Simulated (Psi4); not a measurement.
# MN15/def2-SV(P) (core potential, sweep point 1) run of HfO2 (SMILES [O]=[Hf]=[O])

What is the vertical electron affinity of HfO2 at MN15/def2-SV(P) (core potential, sweep point 1)? Input form: a Python script.

The results are computed with Psi4 1.11.

### Step 1. The system as given

HfO2 has 3 atoms, charge 0, and is taken as a singlet. SMILES: `[O]=[Hf]=[O]`. The shape comes from GFN2-xTB, which is rough for such elements, and wasn't checked as a minimum.

Bond lengths: O1–Hf2 1.784 Å, Hf2–O3 1.784 Å. Angles: O1–Hf2–O3 112.5°.

### Step 2. The energy at MN15/def2-SV(P) (core potential, sweep point 1)

The input, job.py:

```python
import psi4

psi4.set_memory('1600 MB')
psi4.set_num_threads(1)
psi4.core.set_output_file('output.dat', False)

m = psi4.geometry("""
0 1
O      1.31241479     2.42931852     0.78911184
Hf     0.63147088    -0.86919843     0.63693219
O     -1.94388568    -1.56012009    -1.42604403
units bohr
symmetry c1
""")

psi4.set_options({
    'basis': 'def2-SV(P)',
    'puream': True,
    'scf_type': 'pk',
    'dft_radial_points': 99,
    'dft_spherical_points': 590,
})

result, w = psi4.energy('MN15', return_wfn=True)
print(f'total energy {result:.8f} hartree = {result * 27.211386:.5f} eV')
```

Launch:

```bash
$ python job.py
```

output.dat, shortened:

```text
[...]
    !!!  WARNING: ECP capability is in beta. Please check occupations closely.  !!!
[...]
  Running in c1 symmetry.
[...]
  Nuclear repulsion =   68.366085894076377
[...]
  Multiplicity = 1
[...]
  Nalpha       = 14
  Nbeta        = 14
[...]
    Number of basis functions: 53
[...]
   @RKS iter   1:  -197.30258706324744   -1.77495e-01   2.53276e-02 DIIS/ADIIS
[...]
   @RKS iter  11:  -198.11256406781834   -1.04426e-08   4.12914e-07 DIIS
[...]
    Orbital Energies [Eh]
    ---------------------
    Doubly Occupied:
       1A    -18.748187     2A    -18.748096     3A     -2.497282
       4A     -1.362443     5A     -1.355738     6A     -1.353200
       7A     -0.855202     8A     -0.828851     9A     -0.359394
      10A     -0.338292    11A     -0.337166    12A     -0.314395
      13A     -0.310816    14A     -0.272487
[...]
  @RKS Final Energy:  -198.11256406781834
   => Energetics <=
    Nuclear Repulsion Energy =             68.3660858940763774
    One-Electron Energy =                -424.1643606491470564
    Two-Electron Energy =                 171.0242128391176664
    DFT Exchange-Correlation Energy =     -13.3385021518653240
    Empirical Dispersion Energy =           0.0000000000000000
    VV10 Nonlocal Energy =                  0.0000000000000000
    Total Energy =                       -198.1125640678183402
[...]
 Multipole Moments:
 ------------------------------------------------------------------------------------
     Multipole            Electronic (a.u.)      Nuclear  (a.u.)        Total (a.u.)
 ------------------------------------------------------------------------------------
 L = 1.  Multiply by 2.5417464519 to convert [e a0] to [Debye]
 Dipole X            :         17.9963471          -15.7697935            2.2265536
 Dipole Y            :        -17.6000325           15.4223567           -2.1776759
 Dipole Z            :          0.0000006            0.0000000            0.0000006
 Magnitude           :                                                    3.1144523
[...]
```

Standard output:

```text
total energy -198.11256407 hartree = -5390.91745 eV
```

Run time: 5.7 s. Hardware: 1 thread of Intel Xeon 6975P-C (Granite Rapids), shared host; peak memory 0.75 GiB.

### Step 3. The doublet anion, same level

The input, hfo2.py:

```python
import psi4

psi4.set_memory('1600 MB')
psi4.set_num_threads(1)
psi4.set_output_file('hfo2.out', False)

m = psi4.geometry("""
-1 2
O      1.31241479     2.42931852     0.78911184
Hf     0.63147088    -0.86919843     0.63693219
O     -1.94388568    -1.56012009    -1.42604403
units bohr
symmetry c1
""")

psi4.set_options({
    'reference': 'uks',
    'puream': True,
    'scf_type': 'pk',
    'dft_radial_points': 99,
    'dft_spherical_points': 590,
    'maxiter': 150,
})

e = psi4.energy("mn15/def2-SV(P)", molecule=m)
print(f'mn15/def2-SV(P) energy: {e:.10f} Eh')
```

Launch:

```bash
$ python hfo2.py
```

hfo2.out, shortened:

```text
[...]
    !!!  WARNING: ECP capability is in beta. Please check occupations closely.  !!!
[...]
  Running in c1 symmetry.
[...]
  Nuclear repulsion =   68.366085894076377
[...]
  Multiplicity = 2
[...]
  Nalpha       = 15
  Nbeta        = 14
[...]
    Number of basis functions: 53
[...]
   @UKS iter   1:  -197.39774119211185   -2.72649e-01   2.52644e-02 ADIIS/DIIS
[...]
   @UKS iter  12:  -198.18692242312616   -6.53009e-09   2.63568e-07 DIIS
[...]
   @S^2 Observed:                7.515697086E-01
[...]
    Orbital Energies [Eh]
    ---------------------
    Alpha Occupied:
       1A    -18.548955     2A    -18.548865     3A     -2.274394
       4A     -1.142201     5A     -1.134148     6A     -1.129160
       7A     -0.657588     8A     -0.630194     9A     -0.163372
      10A     -0.143337    11A     -0.137786    12A     -0.118851
      13A     -0.117956    14A     -0.079739    15A     -0.029702
    Alpha Virtual:
      16A      0.118698    17A      0.132659    18A      0.180097
      19A      0.232530    20A      0.259560    21A      0.264931
      22A      0.271396    23A      0.316967    24A      0.358492
      25A      0.386536    26A      0.389517    27A      0.396632
[...]
  @UKS Final Energy:  -198.18692242312616
   => Energetics <=
    Nuclear Repulsion Energy =             68.3660858940763774
    One-Electron Energy =                -429.9521635267390138
    Two-Electron Energy =                 176.8394183206994228
    DFT Exchange-Correlation Energy =     -13.4402631111629525
    Empirical Dispersion Energy =           0.0000000000000000
    VV10 Nonlocal Energy =                  0.0000000000000000
    Total Energy =                       -198.1869224231261626
[...]
 Multipole Moments:
 ------------------------------------------------------------------------------------
     Multipole            Electronic (a.u.)      Nuclear  (a.u.)        Total (a.u.)
 ------------------------------------------------------------------------------------
 L = 1.  Multiply by 2.5417464519 to convert [e a0] to [Debye]
 Dipole X            :         17.0626228          -15.7697935            1.2928293
 Dipole Y            :        -16.6869835           15.4223567           -1.2646268
 Dipole Z            :         -0.0000020            0.0000000           -0.0000020
 Magnitude           :                                                    1.8085045
[...]
```

Standard output:

```text
mn15/def2-SV(P) energy: -198.1869224231 Eh
```

Run time: 8.4 s. Hardware: 1 thread of Intel Xeon 6975P-C (Granite Rapids), shared host; peak memory 0.76 GiB.

### Step 4. Outcome

Level: MN15/def2-SV(P) (core potential, sweep point 1).

```
                                         quantity          value
                       singlet HfO2: total energy  -198.11256 Eh
                      singlet HfO2: dipole moment         7.92 D
                        singlet HfO2: HOMO energy       -7.41 eV
                        singlet HfO2: LUMO energy       -2.64 eV
                      singlet HfO2: HOMO–LUMO gap        4.77 eV
                      doublet anion: total energy  -198.18692 Eh
doublet anion: HOMO energy (highest over α and β)       -0.81 eV
 doublet anion: LUMO energy (lowest over α and β)        2.15 eV
                              doublet anion: ⟨S²⟩          0.752
vertical electron affinity (to the doublet anion)       2.023 eV
```

**Reading.** At fixed nuclei the extra electron is bound by 2.02 eV (195 kJ/mol).
